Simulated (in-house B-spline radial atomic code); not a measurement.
# Fr⁵⁺: density, ELF and screening along the radius

How do the shells of Fr⁵⁺ show in real space, and how much do the settings move them?

Program: in-house B-spline radial atomic code version 1. Level of theory: several methods, spin-polarised, as named in each step; spherical all-electron atom at the radial basis limit. These are calculated values, not measurements, unless marked.

### 1 The system

* element: francium (Z = 87)
* charge: +5
* electrons: 82
* configuration: [Xe] 4f14 5d10 6s2 6p2
* nucleus: point (non-relativistic runs) or finite (X2C runs)

The outer shells:

[Xe] 4f14 5d10 6s2 6p2
```
[Xe] core
4f [↑↓][↑↓][↑↓][↑↓][↑↓][↑↓][↑↓]
5d [↑↓][↑↓][↑↓][↑↓][↑↓]
6s [↑↓]
6p [↑ ][↑ ][  ]
```

Where spins are not typed, each open shell is filled with up spins first.

### 2 LDA (VWN5), non-rel.

Settings of the run:

```ini
Z = 87
electrons = 82.0
configuration = [Xe] 4f14 5d10 6s2 6p2
hamiltonian = nr
method = lda,vwn
spin_polarised = True
```

The run is started by

```console
$ python run_scf.py task.json out
```

One command runs all members of the session, one after another, from task.json.

The program writes no log. Results of the run, from its result record (rounded, main fields):

```text
status: converged
scf [iteration, energy, orbital gradient]:
  - [1, -22452.7716314, 0.925]
  - [2, -22458.3153544, 0.513]
  - [3, -22464.6788352, 0.0764]
  - [4, -22464.7924274, 0.0228]
  - [5, -22464.8010812, 0.0084]
  - [6, -22464.8025007, 0.00111]
  - [7, -22464.8025124, 0.000498]
  - [8, -22464.802518, 1.35e-05]
  - [9, -22464.802518, 8.42e-07]
energy [hartree]: {"total": -22464.802518, "kinetic": 22458.1940312, "nuclear": -53211.6382647, "coulomb": 8675.70013213, "xc": -387.058416627}
orbitals [hartree, bohr; first row names the columns]:
  - ["name", "occ", "eps", "<r>", "<r^2>", "<1/r>", "r_max", "density_at_nucleus", "spin_orbit_zeta"]
  - ["1s up", 1.0, -3285.2278, 0.017397, 0.0004043, 86.402, 0.01155, 206730.0, "-"]
  - ["1s down", 1.0, -3285.2251, 0.017397, 0.0004043, 86.402, 0.01155, 206730.0, "-"]
  - ["2s up", 1.0, -563.68141, 0.072972, 0.0062369, 20.434, 0.062596, 23089.0, "-"]
  - ["2s down", 1.0, -563.68008, 0.072972, 0.0062369, 20.434, 0.062596, 23089.0, "-"]
  - ["2p up", 3.0, -544.3674, 0.061565, 0.004585, 20.482, 0.048458, "-", 53.327]
  - ["2p down", 3.0, -544.36538, 0.061565, 0.004585, 20.482, 0.048458, "-", 53.327]
  - ["3s up", 1.0, -139.90449, 0.18261, 0.037963, 7.9965, 0.16989, 5273.8, "-"]
  - ["3s down", 1.0, -139.90283, 0.18261, 0.037963, 7.9965, 0.16989, 5273.8, "-"]
  - ["3p up", 3.0, -130.55266, 0.1734, 0.034729, 7.9606, 0.15934, "-", 11.865]
  - ["3p down", 3.0, -130.55076, 0.1734, 0.034729, 7.9606, 0.15934, "-", 11.865]
  - ["3d up", 5.0, -113.03118, 0.15063, 0.026433, 7.9059, 0.12445, "-", 1.9543]
  - ["3d down", 5.0, -113.02941, 0.15063, 0.026433, 7.9059, 0.12445, "-", 1.9543]
  - ["4s up", 1.0, -34.799408, 0.39444, 0.175, 3.5719, 0.37363, 1371.6, "-"]
  - ["4s down", 1.0, -34.796509, 0.39443, 0.17499, 3.572, 0.37363, 1371.6, "-"]
  - ["4p up", 3.0, -30.586567, 0.39516, 0.1769, 3.493, 0.37096, "-", 2.9564]
  - ["4p down", 3.0, -30.583518, 0.39515, 0.17689, 3.4931, 0.37096, "-", 2.9565]
  - ["4d up", 5.0, -22.750746, 0.39458, 0.17901, 3.3324, 0.35967, "-", 0.43764]
  - ["4d down", 5.0, -22.747599, 0.39456, 0.17899, 3.3326, 0.35967, "-", 0.43767]
  - ["5s up", 1.0, -8.4252251, 0.83827, 0.78494, 1.6056, 0.78687, 324.99, "-"]
  - ["5s down", 1.0, -8.4173133, 0.83788, 0.78402, 1.6061, 0.78691, 325.15, "-"]
  - ["5p up", 3.0, -6.8857946, 0.88303, 0.87502, 1.5108, 0.81755, "-", 0.64307]
  - ["5p down", 3.0, -6.8769216, 0.88219, 0.87304, 1.5119, 0.81756, "-", 0.6439]
  - ["4f up", 7.0, -11.988715, 0.38962, 0.17865, 3.0647, 0.30989, "-", 0.084167]
  - ["4f down", 7.0, -11.985496, 0.38958, 0.17861, 3.0649, 0.30988, "-", 0.084181]
  - ["5d up", 5.0, -4.2619133, 1.0141, 1.1686, 1.2925, 0.90161, "-", 0.074098]
  - ["5d down", 5.0, -4.2480134, 1.0106, 1.1596, 1.2964, 0.9011, "-", 0.074554]
  - ["6s up", 1.0, -2.5846792, 1.8261, 3.6958, 0.70436, 1.7093, 65.968, "-"]
  - ["6s down", 1.0, -2.5245531, 1.8219, 3.6838, 0.70773, 1.7005, 66.997, "-"]
  - ["6p up", 2.0, -2.139387, 2.0032, 4.4536, 0.63895, 1.8654, "-", 0.1204]
sum_r [bohr^k]: {"-1": 611.628, "1": 40.77172, "2": 41.03294}
density_at_nucleus [bohr^-3]: 473706.0
spin_density_at_nucleus [bohr^-3]: -1.331892
mass_velocity [hartree]: -4899.184
darwin [hartree]: 3447.297
radius_at_0.001 [bohr]: 3.469
radius_enclosing_fraction [bohr]: {"0.5": 0.3394, "0.9": 1.141, "0.99": 2.395}
slater [hartree]:
  F0(6s up,6s up): 0.49183
  F0(6s up,6s down): 0.49239
  F0(6s up,6p up): 0.46805
  G1(6s up,6p up): 0.32354
  F0(6s down,6s down): 0.49296
  F0(6s down,6p up): 0.46848
  F0(6p up,6p up): 0.44842
  F2(6p up,6p up): 0.24895
```

Run time: 0.27 s. Hardware: 1 thread, shared host.

radius_at_0.001 is where the density falls to 0.001 electrons per bohr³.

Fields along the radius, from the same record (one point in 2):

| r (bohr) | 4πr²n (1/bohr) | ELF | screened charge r·V (e) | reduced gradient s | 4πr²(n↑−n↓) |
| --- | --- | --- | --- | --- | --- |
| 0.00321 | 35.11 | 0.9982 | 85.06 | 0.4328 | -0.00002 |
| 0.00498 | 62.24 | 0.9959 | 84.03 | 0.4762 | 0.0002055 |
| 0.00773 | 93.76 | 0.9854 | 82.52 | 0.5463 | 0.001456 |
| 0.0120 | 112.1 | 0.9105 | 80.34 | 0.6443 | 0.006420 |
| 0.0186 | 106.5 | 0.5223 | 77.28 | 0.6632 | 0.02047 |
| 0.0289 | 112.1 | 0.3620 | 73.00 | 0.3582 | 0.04230 |
| 0.0448 | 153.0 | 0.6844 | 67.22 | 0.2990 | 0.03579 |
| 0.0695 | 147.6 | 0.5401 | 59.84 | 0.4356 | -0.004889 |
| 0.108 | 141.9 | 0.4715 | 50.83 | 0.2303 | 0.06703 |
| 0.167 | 136.9 | 0.6362 | 40.73 | 0.4045 | 0.02706 |
| 0.260 | 97.58 | 0.3831 | 30.13 | 0.1896 | 0.1102 |
| 0.403 | 93.52 | 0.7096 | 20.31 | 0.4105 | 0.03325 |
| 0.626 | 34.06 | 0.2799 | 13.32 | 0.4216 | 0.3355 |
| 0.971 | 24.38 | 0.7125 | 8.360 | 0.5077 | 0.001191 |
| 1.51 | 6.966 | 0.2956 | 5.961 | 0.8234 | 1.057 |
| 2.34 | 1.974 | 0.6901 | 5.127 | 1.378 | 1.046 |
| 3.63 | 0.09762 | 0.1482 | 5.003 | 6.385 | 0.06895 |
| 5.63 | 0.0002048 | 0.00008 | 5.000 | 73.72 | 0.0001738 |

### 3 PBE, non-rel.

Changes to the settings of step 2:

```diff
@@ -4,3 +4,3 @@
 hamiltonian = nr
-method = lda,vwn
+method = pbe,pbe
 spin_polarised = True
```

Main fields:

```text
status: converged
scf [iteration, energy, orbital gradient]:
  - [1, -22462.1383767, 1.13]
  - [2, -22467.8680988, 0.502]
  - [3, -22474.0856961, 0.0751]
  - [4, -22474.2009732, 0.0255]
  - [5, -22474.2095605, 0.00832]
  - [6, -22474.2109541, 0.00117]
  - [7, -22474.2109696, 0.000555]
  - [8, -22474.210976, 2.38e-05]
  - [9, -22474.210976, 1.66e-06]
  - [10, -22474.210976, 7.19e-08]
energy [hartree]: {"total": -22474.210976, "kinetic": 22469.4960979, "nuclear": -53223.6662773, "coulomb": 8676.50061607, "xc": -396.541412805}
orbitals [hartree, bohr; first row names the columns]:
  - ["name", "occ", "eps", "<r>"]
  - ["1s up", 1.0, -3287.3042, 0.017389]
  - ["1s down", 1.0, -3287.3018, 0.017389]
  - ["2s up", 1.0, -563.95036, 0.072943]
  - ["2s down", 1.0, -563.94937, 0.072943]
  - ["2p up", 3.0, -544.48312, 0.061554]
  - ["2p down", 3.0, -544.48123, 0.061554]
  - ["3s up", 1.0, -139.95923, 0.1825]
  - ["3s down", 1.0, -139.95785, 0.1825]
  - ["3p up", 3.0, -130.56585, 0.17334]
  - ["3p down", 3.0, -130.56412, 0.17334]
  - ["3d up", 5.0, -113.02542, 0.1506]
  - ["3d down", 5.0, -113.02378, 0.1506]
  - ["4s up", 1.0, -34.841652, 0.39399]
  - ["4s down", 1.0, -34.839023, 0.39398]
  - ["4p up", 3.0, -30.608698, 0.39481]
  - ["4p down", 3.0, -30.605853, 0.3948]
  - ["4d up", 5.0, -22.751919, 0.39435]
  - ["4d down", 5.0, -22.748922, 0.39433]
  - ["5s up", 1.0, -8.4260266, 0.83853]
  - ["5s down", 1.0, -8.4183425, 0.83823]
  - ["5p up", 3.0, -6.8833229, 0.88323]
  - ["5p down", 3.0, -6.8749628, 0.88243]
  - ["4f up", 7.0, -11.971553, 0.38954]
  - ["4f down", 7.0, -11.968423, 0.3895]
  - ["5d up", 5.0, -4.2559661, 1.0138]
  - ["5d down", 5.0, -4.2424342, 1.0097]
  - ["6s up", 1.0, -2.5742897, 1.8302]
  - ["6s down", 1.0, -2.5021813, 1.8255]
  - ["6p up", 2.0, -2.1309684, 2.008]
sum_r [bohr^k]: {"-1": 611.7663, "1": 40.77733, "2": 41.07633}
```

Run time: 0.14 s. Hardware: 1 thread, shared host.

The record's radial tables, every 4th point:

| r (bohr) | 4πr²n (1/bohr) | ELF | screened charge r·V (e) | reduced gradient s | 4πr²(n↑−n↓) |
| --- | --- | --- | --- | --- | --- |
| 0.00321 | 35.16 | 0.9982 | 85.06 | 0.4328 | -0.00003 |
| 0.00773 | 93.83 | 0.9854 | 82.52 | 0.5465 | 0.001415 |
| 0.0186 | 106.4 | 0.5219 | 77.28 | 0.6635 | 0.02014 |
| 0.0449 | 153.2 | 0.6856 | 67.18 | 0.2997 | 0.03492 |
| 0.108 | 141.9 | 0.4716 | 50.83 | 0.2298 | 0.06569 |
| 0.260 | 97.51 | 0.3826 | 30.13 | 0.1885 | 0.1077 |
| 0.627 | 33.87 | 0.2787 | 13.30 | 0.4187 | 0.3337 |
| 1.51 | 6.920 | 0.2911 | 5.964 | 0.8254 | 1.051 |
| 3.64 | 0.09812 | 0.1481 | 5.003 | 6.297 | 0.06944 |

### 4 Hartree-Fock, non-rel.

Changes to the settings of step 3:

```diff
@@ -4,3 +4,3 @@
 hamiltonian = nr
-method = pbe,pbe
+method = hf
 spin_polarised = True
```

Main fields:

```text
status: converged
scf [iteration, energy, orbital gradient]:
  - [1, -22458.3777504, 1.21]
  - [2, -22467.2608617, 0.39]
  - [3, -22470.3730411, 0.0969]
  - [4, -22470.5186846, 0.0302]
  - [5, -22470.5311947, 0.00827]
  - [6, -22470.5328158, 0.00301]
  - [7, -22470.5329023, 0.000505]
  - [8, -22470.532906, 6.35e-05]
  - [9, -22470.5329061, 6.24e-06]
  - [10, -22470.5329061, 9.02e-07]
  - [11, -22470.5329061, 7.51e-08]
energy [hartree]: {"total": -22470.5329061, "kinetic": 22470.5329019, "nuclear": -53224.1095547, "coulomb": 8675.77843284, "exact_exchange": -392.734686086}
orbitals [hartree, bohr; first row names the columns]:
  - ["name", "occ", "eps", "<r>"]
  - ["1s up", 1.0, -3311.0855, 0.017388]
  - ["1s down", 1.0, -3311.0805, 0.017388]
  - ["2s up", 1.0, -574.14839, 0.072907]
  - ["2s down", 1.0, -574.1461, 0.072907]
  - ["2p up", 3.0, -553.6317, 0.061589]
  - ["2p down", 3.0, -553.62732, 0.061589]
  - ["3s up", 1.0, -145.02866, 0.1822]
  - ["3s down", 1.0, -145.02462, 0.1822]
  - ["3p up", 3.0, -135.11722, 0.17326]
  - ["3p down", 3.0, -135.11103, 0.17327]
  - ["3d up", 5.0, -116.84815, 0.15073]
  - ["3d down", 5.0, -116.84542, 0.15073]
  - ["4s up", 1.0, -37.531492, 0.39214]
  - ["4s down", 1.0, -37.522865, 0.39213]
  - ["4p up", 3.0, -33.006097, 0.39328]
  - ["4p down", 3.0, -32.995079, 0.39333]
  - ["4d up", 5.0, -24.664538, 0.39302]
  - ["4d down", 5.0, -24.658881, 0.39299]
  - ["5s up", 1.0, -9.4727537, 0.83949]
  - ["5s down", 1.0, -9.4499176, 0.83999]
  - ["5p up", 3.0, -7.7255161, 0.88586]
  - ["5p down", 3.0, -7.7003003, 0.88578]
  - ["4f up", 7.0, -13.168361, 0.38872]
  - ["4f down", 7.0, -13.164484, 0.38867]
  - ["5d up", 5.0, -4.6896648, 1.0135]
  - ["5d down", 5.0, -4.6713976, 1.0078]
  - ["6s up", 1.0, -2.8214434, 1.8577]
  - ["6s down", 1.0, -2.6056386, 1.8568]
  - ["6p up", 2.0, -2.3041744, 2.0299]
sum_r [bohr^k]: {"-1": 611.7714, "1": 40.85227, "2": 41.42805}
```

Run time: 0.23 s. Hardware: 1 thread, shared host.

Fields along the radius, from the same record (one point in 4):

| r (bohr) | 4πr²n (1/bohr) | ELF | screened charge r·V (e) | reduced gradient s | 4πr²(n↑−n↓) |
| --- | --- | --- | --- | --- | --- |
| 0.00322 | 35.32 | 0.9982 | 85.06 | 0.4328 | 0.00006 |
| 0.00776 | 94.11 | 0.9853 | 82.50 | 0.5471 | 0.001620 |
| 0.0187 | 106.3 | 0.5157 | 77.24 | 0.6623 | 0.02006 |
| 0.0451 | 153.6 | 0.6882 | 67.11 | 0.3009 | 0.03396 |
| 0.109 | 142.6 | 0.4798 | 50.62 | 0.2271 | 0.06481 |
| 0.262 | 97.82 | 0.3899 | 29.94 | 0.1813 | 0.1073 |
| 0.632 | 33.27 | 0.2755 | 13.21 | 0.4084 | 0.3355 |
| 1.52 | 6.679 | 0.2757 | 5.967 | 0.8384 | 1.050 |
| 3.67 | 0.09989 | 0.1606 | 5.003 | 6.276 | 0.06858 |

### 5 r2SCAN, non-rel.

Changes to the settings of step 4:

```diff
@@ -4,3 +4,3 @@
 hamiltonian = nr
-method = hf
+method = r2scan
 spin_polarised = True
```

Main fields:

```text
status: converged
scf [iteration, energy, orbital gradient]:
  - [1, -22474.8391002, 0.187]
  - [2, -22474.8524498, 0.00339]
  - [3, -22474.8525069, 0.00125]
  - [4, -22474.8525098, 0.000585]
  - [5, -22474.8525107, 4.29e-05]
  - [6, -22474.8525107, 7.25e-06]
  - [7, -22474.8525107, 2.43e-06]
  - [8, -22474.8525107, 1.03e-06]
  - [9, -22474.8525107, 2.66e-07]
energy [hartree]: {"total": -22474.8525107, "kinetic": 22470.1504231, "nuclear": -53223.2784456, "coulomb": 8675.48058079, "xc": -397.205069035}
orbitals [hartree, bohr; first row names the columns]:
  - ["name", "occ", "eps", "<r>"]
  - ["1s up", 1.0, -3290.757, 0.017391]
  - ["1s down", 1.0, -3290.7532, 0.017391]
  - ["2s up", 1.0, -565.65555, 0.072939]
  - ["2s down", 1.0, -565.65518, 0.072939]
  - ["2p up", 3.0, -545.89443, 0.061568]
  - ["2p down", 3.0, -545.89209, 0.061568]
  - ["3s up", 1.0, -140.76306, 0.18237]
  - ["3s down", 1.0, -140.76225, 0.18237]
  - ["3p up", 3.0, -131.24931, 0.1733]
  - ["3p down", 3.0, -131.24751, 0.1733]
  - ["3d up", 5.0, -113.51136, 0.15066]
  - ["3d down", 5.0, -113.50938, 0.15066]
  - ["4s up", 1.0, -35.312825, 0.39325]
  - ["4s down", 1.0, -35.309766, 0.39324]
  - ["4p up", 3.0, -30.994299, 0.3943]
  - ["4p down", 3.0, -30.990715, 0.39428]
  - ["4d up", 5.0, -22.99691, 0.39423]
  - ["4d down", 5.0, -22.992942, 0.3942]
  - ["5s up", 1.0, -8.5732088, 0.83929]
  - ["5s down", 1.0, -8.5643765, 0.83974]
  - ["5p up", 3.0, -6.9936268, 0.88381]
  - ["5p down", 3.0, -6.9854411, 0.88371]
  - ["4f up", 7.0, -12.067075, 0.38969]
  - ["4f down", 7.0, -12.062822, 0.38962]
  - ["5d up", 5.0, -4.3012413, 1.0139]
  - ["5d down", 5.0, -4.2887962, 1.0095]
  - ["6s up", 1.0, -2.6017795, 1.8415]
  - ["6s down", 1.0, -2.4937657, 1.8283]
  - ["6p up", 2.0, -2.1435687, 2.0088]
sum_r [bohr^k]: {"-1": 611.7618, "1": 40.79675, "2": 41.13983}
```

Wall time 0.23 s (1 thread, shared host).

Meta-GGA runs start from a PBE run whose iterations are not counted.

The record's radial tables, every 4th point:

| r (bohr) | 4πr²n (1/bohr) | ELF | screened charge r·V (e) | reduced gradient s | 4πr²(n↑−n↓) |
| --- | --- | --- | --- | --- | --- |
| 0.00321 | 35.16 | 0.9982 | 85.06 | 0.4327 | -0.00006 |
| 0.00774 | 93.94 | 0.9853 | 82.51 | 0.5466 | 0.001370 |
| 0.0186 | 106.5 | 0.5219 | 77.28 | 0.6637 | 0.02050 |
| 0.0449 | 153.3 | 0.6861 | 67.18 | 0.2996 | 0.03575 |
| 0.108 | 141.9 | 0.4715 | 50.83 | 0.2288 | 0.06822 |
| 0.260 | 97.32 | 0.3814 | 30.13 | 0.1863 | 0.1110 |
| 0.627 | 33.74 | 0.2759 | 13.30 | 0.4183 | 0.3433 |
| 1.51 | 6.880 | 0.2862 | 5.971 | 0.8277 | 1.027 |
| 3.64 | 0.09582 | 0.1499 | 5.003 | 6.491 | 0.06725 |

### 6 OLYP, non-rel.

Changes to the settings of step 5:

```diff
@@ -4,3 +4,3 @@
 hamiltonian = nr
-method = r2scan
+method = optx,lyp
 spin_polarised = True
```

Main fields:

```text
status: converged
scf [iteration, energy, orbital gradient]:
  - [1, -22470.2491038, 1.11]
  - [2, -22476.1785464, 0.52]
  - [3, -22482.5963351, 0.078]
  - [4, -22482.713197, 0.0291]
  - [5, -22482.7218823, 0.00832]
  - [6, -22482.7232667, 0.00125]
  - [7, -22482.7232851, 0.000613]
  - [8, -22482.7232927, 7.52e-05]
  - [9, -22482.7232927, 2.64e-06]
  - [10, -22482.7232927, 1.92e-07]
energy [hartree]: {"total": -22482.7232927, "kinetic": 22478.7149947, "nuclear": -53240.5378771, "coulomb": 8684.38996887, "xc": -405.290379145}
orbitals [hartree, bohr; first row names the columns]:
  - ["name", "occ", "eps", "<r>"]
  - ["1s up", 1.0, -3287.1947, 0.01739]
  - ["1s down", 1.0, -3287.1922, 0.01739]
  - ["2s up", 1.0, -564.22404, 0.072941]
  - ["2s down", 1.0, -564.22286, 0.072941]
  - ["2p up", 3.0, -544.79228, 0.061551]
  - ["2p down", 3.0, -544.79007, 0.061551]
  - ["3s up", 1.0, -140.09921, 0.18249]
  - ["3s down", 1.0, -140.0976, 0.18249]
  - ["3p up", 3.0, -130.71693, 0.17332]
  - ["3p down", 3.0, -130.71497, 0.17332]
  - ["3d up", 5.0, -113.21144, 0.15054]
  - ["3d down", 5.0, -113.20962, 0.15054]
  - ["4s up", 1.0, -34.893681, 0.39391]
  - ["4s down", 1.0, -34.890991, 0.39389]
  - ["4p up", 3.0, -30.665696, 0.39467]
  - ["4p down", 3.0, -30.662764, 0.39465]
  - ["4d up", 5.0, -22.819887, 0.39403]
  - ["4d down", 5.0, -22.816757, 0.394]
  - ["5s up", 1.0, -8.4493032, 0.83769]
  - ["5s down", 1.0, -8.4440701, 0.83762]
  - ["5p up", 3.0, -6.9059774, 0.88204]
  - ["5p down", 3.0, -6.900661, 0.88137]
  - ["4f up", 7.0, -12.040606, 0.38893]
  - ["4f down", 7.0, -12.037291, 0.38888]
  - ["5d up", 5.0, -4.2756317, 1.0113]
  - ["5d down", 5.0, -4.2650837, 1.0062]
  - ["6s up", 1.0, -2.5780386, 1.8258]
  - ["6s down", 1.0, -2.4832967, 1.8266]
  - ["6p up", 2.0, -2.1332804, 2.0014]
sum_r [bohr^k]: {"-1": 611.9602, "1": 40.70901, "2": 40.91208}
```

Wall time 0.14 s (1 thread, shared host).

Fields along the radius, from the same record (one point in 4):

| r (bohr) | 4πr²n (1/bohr) | ELF | screened charge r·V (e) | reduced gradient s | 4πr²(n↑−n↓) |
| --- | --- | --- | --- | --- | --- |
| 0.00321 | 35.15 | 0.9982 | 85.06 | 0.4327 | -0.00005 |
| 0.00773 | 93.82 | 0.9854 | 82.52 | 0.5464 | 0.001399 |
| 0.0186 | 106.5 | 0.5219 | 77.28 | 0.6634 | 0.02047 |
| 0.0448 | 153.1 | 0.6846 | 67.20 | 0.2989 | 0.03547 |
| 0.108 | 142.1 | 0.4719 | 50.81 | 0.2300 | 0.06615 |
| 0.260 | 97.74 | 0.3838 | 30.10 | 0.1886 | 0.1083 |
| 0.625 | 34.00 | 0.2773 | 13.32 | 0.4215 | 0.3355 |
| 1.51 | 6.880 | 0.2884 | 5.956 | 0.8277 | 1.068 |
| 3.62 | 0.1042 | 0.1591 | 5.003 | 6.021 | 0.06987 |

### 7 Results

| run | total energy (hartree) | highest level (eV) | radius holding 50 / 90 / 99 % (bohr) | radius at n = 0.001 (bohr) | ELF minima on the full grid (bohr) |
| --- | --- | --- | --- | --- | --- |
| LDA (VWN5), non-rel. | -22464.8025 | -58.216 | 0.339 / 1.14 / 2.40 | 3.47 | 0.023, 0.087, 0.21, 0.63, 1.5 |
| PBE, non-rel. | -22474.2110 | -57.987 | 0.339 / 1.14 / 2.40 | 3.48 | 0.023, 0.087, 0.21, 0.63, 1.5 |
| Hartree-Fock, non-rel. | -22470.5329 | -62.700 | 0.339 / 1.14 / 2.43 | 3.51 | 0.023, 0.087, 0.21, 0.63, 1.5 |
| r2SCAN, non-rel. | -22474.8525 | -58.329 | 0.339 / 1.14 / 2.40 | 3.47 | 0.023, 0.087, 0.21, 0.63, 1.5 |
| OLYP, non-rel. | -22482.7233 | -58.050 | 0.339 / 1.14 / 2.39 | 3.48 | 0.023, 0.087, 0.21, 0.62, 1.5 |

**Reading.** In the first run ELF has 5 minima on the grid, which mark the borders between shells. On the record's full grid the screened charge (r times the electrostatic potential) falls from 86.9 near the nucleus to 5.00 at 7.0 bohr; far out it tends to the net charge, 5. The grid is coarse (about 25 % a step), so the places of minima are rough.

Members of this set that are not shown: 3 used exact exchange with fractional occupations of an open shell, which is unsound here.
